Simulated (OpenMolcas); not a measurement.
**SnO (tin(ii) oxide): a chain of runs**

Aim: the energy (singlet SnO, HF/ANO-RCC-MB), then a single-point energy (singlet SnO, CASSCF(8,7)/ANO-RCC-VTZP), then a single-point energy (singlet SnO, CASPT2(8,7)/ANO-RCC-VTZP), then a single-point energy (singlet SnO, CASPT2(8,7)/ANO-RCC-VTZP) of OSn. 

The calculation is run with OpenMolcas 26.06.

## 1. The molecule

SnO: 2 atoms, total charge 0, spin state singlet. SMILES: `[O]=[Sn]`. The shape comes from GFN2-xTB, which is rough for such elements, and wasn't checked as a minimum.

Bond lengths: O1–Sn2 1.804 Å.

## 2. A single-point energy at HF/ANO-RCC-MB (DKH2) (run 1)

File step1.inp:

```
&gateway
 coord
 2
 bohr
 O      0.00000000     0.00000000     0.00000000
 Sn     0.00000000     0.00000000     3.40827224
 basis = ANO-RCC-MB
 group = NoSym

&seward

&scf
 prorbitals = 1 1
```

Started as:

```bash
$ export MOLCAS_MEM=1860
$ pymolcas step1.inp > step1.log
```

The log of the run, cut to the lines that bear on the results:

```text
--- Start Module: gateway ---
[...]
--- Stop Module: gateway /rc=_RC_ALL_IS_WELL_ ---
--- Start Module: seward ---
[...]
      Basis functions           32
--- Stop Module: seward /rc=_RC_ALL_IS_WELL_ ---
[...]
--- Start Module: scf ---
[...]
       Convergence after  11 Iterations
[...]
::    Total SCF energy                              -6247.2548691703
[...]
      Total spin, S                                     0.0000000000
[...]
      Total electronic charge=   58.000000
      Total            charge=   -0.000000
[...]
      Dipole Moment (debye):
      Origin of the operator (angstrom)=    0.0000    0.0000    1.5913
                   X= -7.4099E-11               Y= -3.4591E-11               Z=  3.1036E+00           Total=  3.1036E+00
      Quadrupole Moment (debye*angstrom):
[...]
--- Stop Module: scf /rc=_RC_ALL_IS_WELL_ ---
[...]
```

Run time: 2.7 s. Hardware: 1 thread of Arm Neoverse V2, shared host; peak memory 0.38 GiB.

## 3. A single-point energy at CASSCF(8,7)/ANO-RCC-VTZP (DKH2, RICD fitting) (run 2)

File step2.inp:

```
&GATEWAY
  Coord
  2
  bohr
  O      0.00000000     0.00000000     0.00000000
  Sn     0.00000000     0.00000000     3.40827224
  Basis
  ANO-RCC-MB
  Group
  NoSym

&SEWARD

&RASSCF
  FileOrb
  $CurrDir/step1.ScfOrb
  Spin
  1
  Nactel
  8 0 0
  Inactive
  25
  Ras2
  7
  OrbListing
  Nothing
>>> COPY $Project.RunFile RUNFIL1
>>> COPY $Project.RasOrb INPORB

&GATEWAY
  Coord
  2
  bohr
  O      0.00000000     0.00000000     0.00000000
  Sn     0.00000000     0.00000000     3.40827224
  Basis
  ANO-RCC-VTZP
  Group
  NoSym
  RICD

&SEWARD
>>> COPY $Project.RunFile RUNFIL2

&EXPBAS

&RASSCF
  FileOrb
  $Project.ExpOrb
  Spin
  1
  Nactel
  8 0 0
  Inactive
  25
  Ras2
  7
  OrbListing
  Nothing
  OrbAppear
  Compact
```

Started as:

```bash
$ export MOLCAS_MEM=1860
$ pymolcas step2.inp > step2.log
```

The log of the run, cut to the lines that bear on the results:

```text
--- Start Module: gateway ---
[...]
--- Stop Module: gateway /rc=_RC_ALL_IS_WELL_ ---
[...]
      Basis functions           32
[...]
      Number of active orbitals                  7
[...]
      Spin quantum number                      0.0
[...]
      Active orbitals                            7
[...]
      Number of CSFs                           490
[...]
      Number of root(s) required                 1
[...]
      Convergence after 11 iterations
[...]
      printout of CI-coefficients larger than  0.05 for root  1
      energy=   -6247.395624
      conf/sym  1111111     Coeff  Weight
             1  2222000  -0.92331 0.85250
            10  2220002   0.07065 0.00499
            23  22ud0ud  -0.07349 0.00540
            25  22uu0dd   0.07755 0.00601
            40  2u2du0d   0.07349 0.00540
            41  2u2ud0d  -0.07755 0.00601
[...]
      Natural orbitals and occupation numbers for root  1
      sym 1:   1.983660   1.876806   1.876806   1.947525   0.132608   0.132608   0.049986
      ************************************************************************************************************************
      *                                                    Final results                                                     *
[...]
::    RASSCF root number  1 Total energy:  -6247.39562432
[...]
      Basis functions           98
[...]
--- Start Module: expbas ---
[...]
--- Stop Module: expbas /rc=_RC_ALL_IS_WELL_ ---
--- Start Module: rasscf ---
[...]
      Convergence after 26 iterations
[...]
      Natural orbitals and occupation numbers for root  1
      sym 1:   1.997790   1.945050   1.945050   1.962752   0.055706   0.055706   0.037946
      ************************************************************************************************************************
      *                                                    Final results                                                     *
[...]
::    RASSCF root number  1 Total energy:  -6247.51750619
[...]
      Total electronic charge=   58.000000
      Total            charge=   -0.000000
[...]
      Dipole Moment (debye):
      Origin of the operator (angstrom)=    0.0000    0.0000    1.5913
                   X=  5.8872E-08               Y=  1.7925E-08               Z=  3.9379E+00           Total=  3.9379E+00
      Quadrupole Moment (debye*angstrom):
[...]
--- Stop Module: rasscf /rc=_RC_ALL_IS_WELL_ ---
[...]
```

Run time: 27 s. Hardware: 1 thread of Arm Neoverse V2, shared host; peak memory 0.38 GiB.

Run 3 isn't shown in full; the table further down has it.

## 4. The distorted shape: the energy at CASPT2(8,7)/ANO-RCC-VTZP (DKH2, RICD fitting, ipea shift 0.25 Eh, pt2 variant SS) (run 4)

File step4.inp:

```
>>> EXPORT MOLCAS_PRINT=2

&GATEWAY
  COORD
  2
  angstrom
  O        0.000000       0.000000      -1.803620
  Sn       0.000000       0.000000       1.803580
  BASIS=ANO-RCC-VTZP
  GROUP=NoSym
  RICD

&SEWARD

&RASSCF
  FILEORB=$CurrDir/step2.RasOrb
  SPIN=1
  NACTEL=8 0 0
  INACTIVE=25
  RAS2=7
  ORBLISTING=Nothing
  ORBAPPEAR=Compact

&CASPT2
  IMAGINARY=0.2
```

Started as:

```bash
$ export MOLCAS_MEM=1860
$ pymolcas step4.inp > step4.log
```

The log of the run, cut to the lines that bear on the results:

```text
--- Start Module: gateway ---
[...]
--- Stop Module: gateway /rc=_RC_ALL_IS_WELL_ ---
[...]
      Basis functions           98
[...]
--- Start Module: rasscf ---
[...]
      Number of active orbitals                  7
[...]
      Spin quantum number                      0.0
[...]
      Active orbitals                            7
[...]
      Number of CSFs                           490
[...]
      Number of root(s) required                 1
[...]
      Convergence after 23 iterations
[...]
      printout of CI-coefficients larger than  0.05 for root  1
      energy=   -6247.323169
      conf/sym  1111111     Coeff  Weight
             1  2222000   0.41711 0.17398
             7  222u00d   0.28969 0.08392
            10  2220002  -0.09495 0.00902
            13  22u20d0  -0.31296 0.09795
            23  22ud0ud   0.13725 0.01884
            25  22uu0dd   0.13058 0.01705
[...]
      Natural orbitals and occupation numbers for root  1
      sym 1:   1.974866   1.347317   1.347492   1.613756   0.658563   0.658393   0.399612
      ************************************************************************************************************************
      *                                                    Final results                                                     *
[...]
::    RASSCF root number  1 Total energy:  -6247.32316878
[...]
      Total electronic charge=   58.000000
      Total            charge=   -0.000000
[...]
      Dipole Moment (debye):
      Origin of the operator (angstrom)=    0.0000    0.0000    1.3790
                   X= -5.3819E-08               Y= -2.2031E-07               Z=  1.0914E+00           Total=  1.0914E+00
      Quadrupole Moment (debye*angstrom):
[...]
--- Stop Module: rasscf /rc=_RC_ALL_IS_WELL_ ---
[...]
--- Start Module: caspt2 ---
[...]
      E2 (Variational):          -0.6236916555
      Total energy:           -6247.9468604372
[...]
      Reference weight:           0.88337
[...]
::    CASPT2 Root  1     Total energy:  -6247.94686044
[...]
--- Stop Module: caspt2 /rc=_RC_ALL_IS_WELL_ ---
[...]
```

Run time: 24 s. Hardware: 1 thread of Arm Neoverse V2, shared host; peak memory 0.37 GiB.

## 5. All runs side by side

```tsv
run	level	integral approximation	active rule	partner	energy (Eh)	dipole moment (D) of the reference	wall time
1	HF/ANO-RCC-MB (DKH2)	none	–	base	-6247.254869	3.10	2.7 s
2	CASSCF(8,7)/ANO-RCC-VTZP (DKH2, RICD fitting)	RICD	frontier window	base	-6247.517506	3.94	27 s
3	CASPT2(8,7)/ANO-RCC-VTZP (DKH2, RICD fitting, ipea shift 0.25 Eh, pt2 variant SS)	RICD	frontier window	base	-6248.141186	3.94	19 s
4	CASPT2(8,7)/ANO-RCC-VTZP (DKH2, RICD fitting, ipea shift 0.25 Eh, pt2 variant SS)	RICD	frontier window	O1–Sn2 3.61 Å	-6247.946860	1.09	24 s
```

## 6. What came out

```
                                                          quantity           value
                                     distorted shape: total energy  -6247.94686 Eh
                   distorted shape: dipole moment (CASSCF density)          1.09 D
energy change with the O1–Sn2 bond stretched from 1.804 to 3.607 Å        5.288 eV
```

What this shows: With the O1–Sn2 bond stretched from 1.804 to 3.607 Å the energy rises by 5.29 eV (122 kcal/mol). The first shape isn't relaxed at this level, so the change isn't measured from a minimum. In run 1 the basis is minimal, so the values are rough. All runs together took 73 s, the longest 27 s.
